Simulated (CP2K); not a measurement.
# C5H12O2 (2,2-dimethoxypropane): RM1

Aim: the vertical electron affinity of C5H12O2 (2,2-dimethoxypropane) at RM1, from 2 runs. 

The results are computed with CP2K 2026.2.

1 further run of the same task is left out (set aside as unsound or not needed).

**1. Starting point**

C5H12O2: 19 atoms, total charge 0, spin state singlet. SMILES: `COC(C)(C)OC`. The coordinates come from a GFN2-xTB relaxation. This is one conformer, not always the lowest.

Some bond lengths: C1–O2 1.412 Å, O2–C3 1.415 Å, C3–C4 1.533 Å, C3–C5 1.533 Å, C3–O6 1.415 Å, O6–C7 1.412 Å, C1–H8 1.089 Å, C1–H9 1.093 Å, C1–H10 1.095 Å, C4–H11 1.085 Å, C4–H12 1.086 Å, C4–H13 1.086 Å, C5–H14 1.086 Å, C5–H15 1.085 Å, C5–H16 1.086 Å, C7–H17 1.095 Å. Some angles: C1–O2–C3 116.0°, O2–C3–C4 112.9°, O2–C3–C5 105.1°, O2–C3–O6 110.7°, C4–C3–C5 110.3°, C4–C3–O6 105.1°, C5–C3–O6 112.9°, C3–O6–C7 116.0°, O2–C1–H8 106.1°, O2–C1–H9 111.2°.

**2. Energy and forces at RM1**

Contents of mol.inp:

```
&GLOBAL
 PROJECT mol
 RUN_TYPE ENERGY_FORCE
 PRINT_LEVEL MEDIUM
&END GLOBAL

&FORCE_EVAL
 METHOD Quickstep
 &DFT
  CHARGE 0
  MULTIPLICITY 1
  &QS
   METHOD RM1
   EPS_DEFAULT 1.0E-10
   &SE
    &COULOMB
     CUTOFF [angstrom] 50
     RC_RANGE [angstrom] 0
    &END COULOMB
    &EXCHANGE
     CUTOFF [angstrom] 50
     RC_RANGE [angstrom] 0
    &END EXCHANGE
   &END SE
  &END QS
  &POISSON
   PERIODIC NONE
   POISSON_SOLVER ANALYTIC
  &END POISSON
  &SCF
   SCF_GUESS ATOMIC
   EPS_SCF 1.0E-07
   MAX_SCF 80
   ADDED_MOS 8
   &DIAGONALIZATION
    ALGORITHM STANDARD
   &END DIAGONALIZATION
   &MIXING
    METHOD DIRECT_P_MIXING
    ALPHA 0.4
   &END MIXING
  &END SCF
  &PRINT
   &MOMENTS
    PERIODIC F
    REFERENCE COM
    MAX_MOMENT 1
   &END MOMENTS
   &MO ON
    ENERGIES T
    OCCUPATION_NUMBERS T
    NDIGITS 6
    &EACH
     QS_SCF 0
    &END EACH
    ADD_LAST NUMERIC
   &END MO
   &HIRSHFELD OFF
   &END HIRSHFELD
  &END PRINT
 &END DFT
 &SUBSYS
  &CELL
   ABC [angstrom] 12.8 12.6 12.1
   PERIODIC NONE
  &END CELL
  &COORD
   C      7.960650     4.870350     5.613130
   O      7.571100     5.852950     6.549290
   C      6.764950     6.902510     6.048940
   C      7.411570     7.640340     4.871330
   C      6.570280     7.856220     7.232870
   O      5.543630     6.398510     5.542860
   C      4.715870     5.731360     6.472360
   H      8.284730     4.009750     6.196660
   H      7.123680     4.583180     4.970810
   H      8.792290     5.218660     4.992000
   H      6.849840     8.546430     4.668090
   H      7.389910     7.015200     3.983550
   H      8.438370     7.895030     5.118160
   H      5.807100     8.590250     6.990200
   H      7.508450     8.360640     7.440920
   H      6.276470     7.297130     8.116450
   H      4.166190     6.442090     7.098000
   H      4.007710     5.150790     5.882650
   H      5.298660     5.060520     7.109470
  &END COORD
 &END SUBSYS
 &PRINT
  &FORCES ON
  &END FORCES
 &END PRINT
&END FORCE_EVAL
```

The run is started by

```sh
$ OMP_NUM_THREADS=1 cp2k.psmp -i mol.inp -o mol.out
```

The program printed:

```text
CP2K| version string:                                       CP2K version 2026.2
[...]
 GLOBAL| Method name                                                        CP2K
[...]
 GLOBAL| Run type                                                   ENERGY_FORCE
[...]
                             - Atoms:                                         19
[...]
                             - Spherical basis functions:                     40
[...]
 Number of electrons:                                                         44
[...]
     1 P_Mix/Diag. 0.40E+00    0.0     0.78102212       -40.2093179556 -4.02E+01
[...]
    19 DIIS/Diag.  0.47E-07    0.0     0.00000010       -52.5786676372 -2.84E-14
  *** SCF run converged in    19 steps ***
  Core-core repulsion energy [eV]:                           4942.62402395103254
  Core Hamiltonian energy [eV]:                             -2268.67141675387984
  Two-electron integral energy [eV]:                        -8209.38182987617438
  Electronic energy [eV]:                                   -6373.36233169196748
  Total energy [eV]:                                        -1430.73830774093449
  Atomic reference energy [eV]:                              1426.27573115209157
  Heat of formation [kcal/mol]:                              -102.90946903402458
[...]
 SE_DIPOLE| Moment [Debye]         -0.00151731       0.00527567       0.00047675
 SE_DIPOLE| Derivative [a.u.]       0.00000000       0.00000000       0.00000000
 ENERGY| Total FORCE_EVAL ( QS ) energy [hartree]            -52.578667637155533
 FORCES| Atomic forces [hartree/bohr]
 FORCES|   Atom     x               y               z               |f|
 FORCES|      1 -9.33991565E-03  1.60297423E-02  4.64885677E-03   1.91258603E-02
 FORCES|      2 -8.95470273E-03  1.82700158E-03 -8.60674024E-03   1.25539083E-02
 FORCES|      3 -2.41716250E-03 -9.09966442E-03 -5.74978082E-05   9.41540616E-03
 FORCES|      4 -6.84262606E-03 -1.03490668E-02  9.17319251E-03   1.54295877E-02
 FORCES|      5  7.54520988E-04 -1.23396512E-02 -9.18868415E-03   1.54035129E-02
 FORCES|      6  8.63896007E-03 -3.08912505E-03  8.69576434E-03   1.26408323E-02
 FORCES|      7  1.61187651E-02  9.40050439E-03 -4.75899420E-03   1.92570012E-02
 FORCES|      8  1.85784678E-03 -4.03197902E-03  4.65132366E-03   6.42987258E-03
 FORCES|      9 -1.28145701E-03 -6.12055681E-03 -5.81861275E-03   8.54163930E-03
 FORCES|     10  3.79109891E-03  4.90905323E-04 -2.62077124E-03   4.63485284E-03
 FORCES|     11 -1.62183850E-03  8.34122008E-03 -5.07122740E-03   9.89563843E-03
 FORCES|     12  2.90934219E-03 -1.02147147E-03 -1.03250829E-02   1.07756676E-02
 FORCES|     13  7.47687166E-03  2.99685974E-03 -1.66325514E-03   8.22503470E-03
[...]
```

Wall time 1.4 s (1 thread of Intel Xeon Platinum 8259CL at 2.50GHz (Skylake/Cascade Lake), shared host); peak memory 0.19 GiB.

**3. The doublet anion at the same level**

Contents of job.inp:

```
&GLOBAL
 PROJECT_NAME job
 RUN_TYPE ENERGY_FORCE
 PRINT_LEVEL MEDIUM
&END GLOBAL

&FORCE_EVAL
 METHOD QS
 &DFT
  CHARGE -1
  MULTIPLICITY 2
  UKS T
  &QS
   METHOD RM1
   EPS_DEFAULT 1.0E-10
   &SE
    &COULOMB
     CUTOFF [angstrom] 50
     RC_RANGE [angstrom] 0
    &END COULOMB
    &EXCHANGE
     CUTOFF [angstrom] 50
     RC_RANGE [angstrom] 0
    &END EXCHANGE
   &END SE
  &END QS
  &POISSON
   PERIODIC NONE
   POISSON_SOLVER ANALYTIC
  &END POISSON
  &SCF
   SCF_GUESS ATOMIC
   EPS_SCF 1.0E-07
   MAX_SCF 50
   &OT
    MINIMIZER DIIS
    PRECONDITIONER FULL_ALL
   &END OT
   &OUTER_SCF
    EPS_SCF 1.0E-07
    MAX_SCF 10
   &END OUTER_SCF
  &END SCF
  &PRINT
   &MOMENTS
    PERIODIC F
    REFERENCE COM
    MAX_MOMENT 1
   &END MOMENTS
   &MO_CUBES
    NLUMO 5
    NHOMO -1
    WRITE_CUBE F
   &END MO_CUBES
   &HIRSHFELD OFF
   &END HIRSHFELD
  &END PRINT
 &END DFT
 &SUBSYS
  &CELL
   ABC 12.8 12.6 12.1
   PERIODIC NONE
  &END CELL
  &COORD
   C      7.960650     4.870350     5.613130
   O      7.571100     5.852950     6.549290
   C      6.764950     6.902510     6.048940
   C      7.411570     7.640340     4.871330
   C      6.570280     7.856220     7.232870
   O      5.543630     6.398510     5.542860
   C      4.715870     5.731360     6.472360
   H      8.284730     4.009750     6.196660
   H      7.123680     4.583180     4.970810
   H      8.792290     5.218660     4.992000
   H      6.849840     8.546430     4.668090
   H      7.389910     7.015200     3.983550
   H      8.438370     7.895030     5.118160
   H      5.807100     8.590250     6.990200
   H      7.508450     8.360640     7.440920
   H      6.276470     7.297130     8.116450
   H      4.166190     6.442090     7.098000
   H      4.007710     5.150790     5.882650
   H      5.298660     5.060520     7.109470
  &END COORD
 &END SUBSYS
 &PRINT
  &FORCES ON
  &END FORCES
 &END PRINT
&END FORCE_EVAL
```

The run is started by

```sh
$ OMP_NUM_THREADS=1 cp2k.psmp job.inp > job.out
```

The program printed, shortened:

```text
CP2K| version string:                                       CP2K version 2026.2
[...]
 GLOBAL| Method name                                                        CP2K
[...]
 GLOBAL| Run type                                                   ENERGY_FORCE
[...]
                             - Atoms:                                         19
[...]
                             - Spherical basis functions:                     40
[...]
 Number of electrons:                                                         23
[...]
     1 OT DIIS     0.15E+00    0.1     0.14975058       -42.0967222024 -4.21E+01
[...]
    19 OT DIIS     0.15E+00    0.0     0.00000007       -52.4965831038 -1.74E-11
  *** SCF run converged in    19 steps ***
  Core-core repulsion energy [eV]:                           4942.62402395103254
  Core Hamiltonian energy [eV]:                             -2289.20316968391217
  Two-electron integral energy [eV]:                        -8163.85105652552556
  Electronic energy [eV]:                                   -6371.12869794667495
  Total energy [eV]:                                        -1428.50467399564263
  Atomic reference energy [eV]:                              1426.27573115209157
  Heat of formation [kcal/mol]:                               -51.40064713074420
[...]
 SE_DIPOLE| Moment [Debye]         -2.69670598      -0.04868798      -0.15262845
 SE_DIPOLE| Derivative [a.u.]       0.00000000       0.00000000       0.00000000
 *** WARNING in qs_scf_post_se.F:140 :: Printing of MO cube files not ***
 *** implemented for Semi-Empirical method.                           ***
 ENERGY| Total FORCE_EVAL ( QS ) energy [hartree]            -52.496583103822928
[...]
```

Run time: 3.9 s. Hardware: 1 thread of Intel Xeon Platinum 8259CL at 2.50GHz (Skylake/Cascade Lake), shared host; peak memory 0.19 GiB.

**4. Summary of results**

At RM1:

| quantity | value |
| --- | --- |
| singlet C5H12O2: total energy | -52.57867 Eh |
| singlet C5H12O2: dipole moment | 0.01 D |
| singlet C5H12O2: HOMO energy | -10.63 eV |
| singlet C5H12O2: LUMO energy | 2.99 eV |
| singlet C5H12O2: HOMO–LUMO gap | 13.62 eV |
| singlet C5H12O2: heat of formation at this unrelaxed shape | -102.9 kcal/mol |
| singlet C5H12O2: largest force on an atom | 0.990 eV/Å |
| doublet anion: total energy | -52.49658 Eh |
| doublet anion: heat of formation at this unrelaxed shape | -51.4 kcal/mol |
| doublet anion: largest force on an atom | 1.660 eV/Å |
| vertical electron affinity (to the doublet anion) | -2.234 eV |

The anion lies 2.23 eV (216 kJ/mol) above the neutral: the electron isn't bound at this level. The largest force (singlet C5H12O2) is 0.99 eV/Å: the shape isn't a stationary point for this species at this level.
